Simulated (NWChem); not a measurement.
Correlation energy of ethylene glycol (C$_{2}$H$_{6}$O$_{2}$)

SMILES: OCCO
```xyz
10

O      1.3394    -0.5140     0.0167
C      0.6212     0.6720    -0.2370
C     -0.8180     0.2591    -0.4526
O     -1.3084    -0.4350     0.6556
H      2.2021    -0.2896     0.3758
H      0.6709     1.3635     0.6262
H      1.0037     1.2079    -1.1282
H     -1.4438     1.1528    -0.6069
H     -0.8765    -0.3479    -1.3802
H     -0.6229    -1.0811     0.8715
```
Charge 0, spin multiplicity 1.

All runs are NWChem calculations. Structure: optimised with PBE0/def2-SVP, a minimum by its harmonic frequencies. It is one conformer; others weren't searched.

Basis set: cc-pVDZ. Each correlation energy counts from its own Hartree-Fock reference.

The correlated methods keep 4 core orbitals frozen. No row is a measurement; the coupled-cluster row has its own basis-set and correlation limits.

| method | correlation energy (mHa) |
|---|---|
| CCSD(T) | … |
| CCSD+T(CCSD) | … |
| MP2 | -660.8 |
| RI-MP2 | -660.8 |
| CCSD | -699.2 |
| SCS-MP2 | -650.3 |

Q: What belongs in the gaps?

A: 
- CCSD(T), correlation energy (mHa): -716.1
- CCSD+T(CCSD), correlation energy (mHa): -716.8
